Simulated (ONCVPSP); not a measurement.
# How the scale of all qcut shapes an ONCV potential for Lu, part 2 of 4

Aim: generate and test one potential in full, then change the scale of all qcut and see what happens to hardness, ghosts and transferability.

ONCVPSP 4.0.1; first potential PBEsol, fully relativistic. The steps go on from the part before.

### Step 4. Does it scatter like the atom?

Taken from the files of the generation run. The phase is arctan(r·R′/R) of the radial function R, unwrapped, with energies in Ha. A pole is an energy at which the radial function vanishes at the test radius. The pseudo phase is shifted by a multiple of π to meet the all-electron one at the reference energy. Levels narrower than the energy grid can be missing from the poles. Where the grid stepped over a known ghost or core level, its pole and its step of π were put in at the level's energy. The last column is the largest difference on the grid between −0.5 and +0.5 Ha.

| channel | radius (bohr) | reference (Ha) | poles AE | poles PS | window around the reference with phases within 0.05 rad (Ha) | largest difference near zero (rad) |
| --- | --- | --- | --- | --- | --- | --- |
| s | 2.23 | -0.17 | -2.13, 2.91 | -3.37, -2.13, 2.91 | above -3.4 | 0.000 |
| p3/2 | 1.57 | -1.09 | 0.85 | 0.85 | below 4.5 | 0.000 |
| p1/2 | 1.57 | -1.35 | 0.20 | 0.20 | below 4.1 | 0.000 |
| d5/2 | 3.09 | -0.06 | 0.21, 2.43 | 0.21, 2.44 | below 3.7 | 0.000 |
| d3/2 | 3.09 | -0.07 | 0.17, 2.38 | 0.17, 2.38 | below 3.6 | 0.000 |
| f7/2 | 0.71 | -0.33 | none | none | the whole range | 0.008 |
| f5/2 | 0.71 | -0.38 | 4.91 | none | the whole range | 0.011 |

Phases (rad) along the scan:

| E (Ha) | f5/2 AE | f5/2 PS | f7/2 AE | f7/2 PS |
| --- | --- | --- | --- | --- |
| -3.98 | 0.180 | 0.222 | 0.201 | 0.222 |
| -3.50 | -0.004 | 0.037 | 0.021 | 0.037 |
| -3.02 | -0.203 | -0.166 | -0.175 | -0.166 |
| -2.54 | -0.403 | -0.373 | -0.374 | -0.373 |
| -2.06 | -0.591 | -0.567 | -0.563 | -0.567 |
| -1.58 | -0.756 | -0.738 | -0.731 | -0.738 |
| -1.10 | -0.896 | -0.882 | -0.873 | -0.882 |
| -0.62 | -1.012 | -1.000 | -0.992 | -1.000 |
| -0.14 | -1.108 | -1.098 | -1.091 | -1.098 |
| 0.34 | -1.188 | -1.178 | -1.172 | -1.178 |
| 0.82 | -1.255 | -1.245 | -1.241 | -1.245 |
| 1.30 | -1.312 | -1.301 | -1.299 | -1.301 |
| 1.78 | -1.361 | -1.349 | -1.349 | -1.349 |
| 2.26 | -1.403 | -1.390 | -1.393 | -1.390 |
| 2.74 | -1.441 | -1.426 | -1.431 | -1.426 |
| 3.22 | -1.474 | -1.458 | -1.465 | -1.458 |
| 3.70 | -1.505 | -1.486 | -1.496 | -1.486 |
| 4.18 | -1.532 | -1.512 | -1.524 | -1.512 |
| 4.66 | -1.558 | -1.536 | -1.550 | -1.536 |

### Step 5. Plane-wave cutoff and ghosts

From the same output: the cutoffs (Ha) at which the residual kinetic energy of the hardest occupied pseudo-wave falls to 1 and 0.1 mHa per electron are 248 Ha and 272 Ha.

The program's own ghost test: GHOST(-) flagged for s at -1356.3 eV, s at -91.6 eV, p3/2 at -801.3 eV, d5/2 at -502.4 eV, p1/2 at -733.0 eV; GHOST(+) flagged for p3/2 at 219.8 eV.

Cutoff (Ha) at which the first wave of each channel reaches a given error (Ha per electron):

```
  error     s      p     d      f
1.0e-02   9.5    6.6   6.6  217.6
3.2e-03  12.0    7.9   7.9  234.2
1.0e-03  13.9   17.4   9.0  247.5
3.2e-04  15.7   42.1  10.2  260.1
1.0e-04  17.2   50.4  11.2  272.0
3.2e-05  18.5   72.5  12.1  285.0
1.0e-05  19.7  103.0  12.9  578.5
```

[end of part 2 of 4]

Cost: 10 timed runs behind this (2 unconverged or failed) lasted 2.8 to 9.6 s of wall time each (median 9.1 s), on one thread (processor not recorded).
